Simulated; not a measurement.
**WH4 (septet): inputs that go wrong at a displaced geometry (v1)**

4 inputs are run for WH4 (septet) as typed; the log has to tell whether the result can be used and what must change.

Computed with an electronic-structure code, Gaussian basis. Level: the settings change from run to run.

21 further runs of the same task are left out: 3 for a known fault of the program, 6 that didn't finish, 12 set aside as unsound or not needed.

**1. What is computed**

The geometry is a PBE0/def2-TZVP stationary point (not a proven minimum) with its atoms shifted at random (size 0.040 Å). No spin-orbit coupling is included. Elements past krypton take def2 core potentials.

5 atoms, charge 0, spin multiplicity 7.

Atoms are counted from 1 here; the program's logs count them from 0.

Bond lengths: W1–H2 1.787 Å, W1–H3 1.738 Å, W1–H4 1.810 Å, W1–H5 1.865 Å. Angles: H2–W1–H3 90.1°, H2–W1–H4 91.1°, H2–W1–H5 176.6°, H3–W1–H4 178.8°, H3–W1–H5 91.4°, H4–W1–H5 87.4°.

**2. Input 1**

Contents of in.yaml:

```yaml
crystal:
  periodic: [false, false, false]
  atoms:
    - {symbol: W, position_ang: [0.000576, -0.000021, 0.000882]}
    - {symbol: H, position_ang: [-0.007554, 1.264107, 1.263765]}
    - {symbol: H, position_ang: [0.038209, -1.230910, 1.227352]}
    - {symbol: H, position_ang: [-0.045572, 1.254388, -1.303319]}
    - {symbol: H, position_ang: [-0.090157, -1.283759, -1.348608]}
basis:
  gaussian: {orbitals: def2-SVP}
correlation: {method: fic_mrcisd_q, electrons: all, active_space: {window: {electrons: 8, orbitals: 8}}}
scf: {lower_state_search: off}
magnetization: {spin_polarized: true, initial_magnetization: 6}
```

Command:

```sh
$ dft run in.yaml --threads 1 --pin off --events-out ev --progress --plain --max-ram 2393MiB
```

Output:

```text
Error: invalid value for `correlation.active_space`: it starts from restricted Hartree–Fock orbitals; set hamiltonian.xc: hf without magnetization.spin_polarized
```

Wall time 0.03 s (1 thread of Arm Neoverse V2, shared host).

**Diagnosis.** The run was refused. An active space is asked on unrestricted orbitals. Cure: drop spin_polarized: true.

**3. Input 2**

Contents of in.yaml:

```yaml
crystal:
  periodic: [false, false, false]
  atoms:
    - {symbol: W, position_ang: [0.000576, -0.000021, 0.000882]}
    - {symbol: H, position_ang: [-0.007554, 1.264107, 1.263765]}
    - {symbol: H, position_ang: [0.038209, -1.230910, 1.227352]}
    - {symbol: H, position_ang: [-0.045572, 1.254388, -1.303319]}
    - {symbol: H, position_ang: [-0.090157, -1.283759, -1.348608]}
basis:
  gaussian: {orbitals: def2-mTZVP}
magnetization: {spin_polarized: false, initial_magnetization: 6}
correlation: {active_space: {window: {electrons: 8, orbitals: 8}, places: [1, 2]}}
```

Same command.

Output:

```text
Error: invalid value for `correlation.active_space`: name one of window, places and ras
```

It took 0.03 s on 1 thread of Arm Neoverse V2, shared host.

**Diagnosis.** The run was refused. The active space is defined twice. To mend it, keep one definition.

**4. Input 3**

Contents of in.yaml:

```yaml
crystal:
  periodic: [false, false, false]
  atoms:
    - {symbol: W, position_ang: [0.000576, -0.000021, 0.000882]}
    - {symbol: H, position_ang: [-0.007554, 1.264107, 1.263765]}
    - {symbol: H, position_ang: [0.038209, -1.230910, 1.227352]}
    - {symbol: H, position_ang: [-0.045572, 1.254388, -1.303319]}
    - {symbol: H, position_ang: [-0.090157, -1.283759, -1.348608]}
basis:
  gaussian: {orbitals: def2-SVP}
magnetization: {spin_polarized: false, initial_magnetization: 6}
correlation: {method: sc_nevpt2, electrons: outside_noble_gas}
accuracy: high
```

Same command.

Output:

```text
Error: this correlation method needs an active space: name one as the reference
```

Wall time 0.03 s (1 thread of Arm Neoverse V2, shared host).

Diagnosis: The run was refused. This method needs an active space and has none. Fix: add an active_space block.

**5. Input 4**

Contents of in.yaml:

```yaml
crystal:
  periodic: [false, false, false]
  atoms:
    - {symbol: W, position_ang: [0.000576, -0.000021, 0.000882]}
    - {symbol: H, position_ang: [-0.007554, 1.264107, 1.263765]}
    - {symbol: H, position_ang: [0.038209, -1.230910, 1.227352]}
    - {symbol: H, position_ang: [-0.045572, 1.254388, -1.303319]}
    - {symbol: H, position_ang: [-0.090157, -1.283759, -1.348608]}
basis:
  gaussian: {orbitals: def2-SVP}
magnetization: {spin_polarized: false, initial_magnetization: 6}
correlation: {method: mp2, electrons: outside_noble_gas}
nroots: 3
output: {forces: true}
```

Launched as before.

Output:

```text
Error: YAML parse error: error: line 13 column 1: unknown field `nroots`, expected one of crystal, accuracy, basis, kpoints, hamiltonian, magnetization, projection, total_charge, correlation, batch, efield, external_charges, scf, relax, neb, saddle, md, ramp, phonons, dielectric, real_time, elastic, magnetic_configurations, gw, evaluate, workflow, output, checkpoint, execution
  --> <input>:13:1
   |
11 | magnetization: {spin_polarized: false, initial_magnetization: 6}
12 | correlation: {method: mp2, electrons: outside_noble_gas}
13 | nroots: 3
   | ^ unknown field `nroots`, expected one of crystal, accuracy, basis, kpoints, hamiltonian, magnetization, projection, total_charge, correlation, batch, efield, external_charges, scf, relax, neb, saddle, md, ramp, phonons, dielectric, real_time, elastic, magnetic_configurations, gw, evaluate, workflow, output, checkpoint, execution
14 | output: {forces: true}
   |
```

It took 0.03 s on 1 thread of Arm Neoverse V2, shared host.

**Diagnosis.** The run was refused. The input holds a key that the program doesn't read here. Fix: remove it or spell it as the reference does.

**6. How the runs ended**

| input | level | ended | cause | time |
| --- | --- | --- | --- | --- |
| 1 | MRCISD+Q(8,8)/def2-SVP | refused | an active space is asked on unrestricted orbitals | 0.03 s |
| 2 | CASSCF(8,8)/def2-mTZVP | refused | the active space is defined twice | 0.03 s |
| 3 | 'sc_nevpt2'/def2-SVP | refused | this method needs an active space and has none | 0.03 s |
| 4 | MP2 on ROHF/def2-SVP | refused | the input holds a key that the program doesn't read here | 0.03 s |

4 refused.
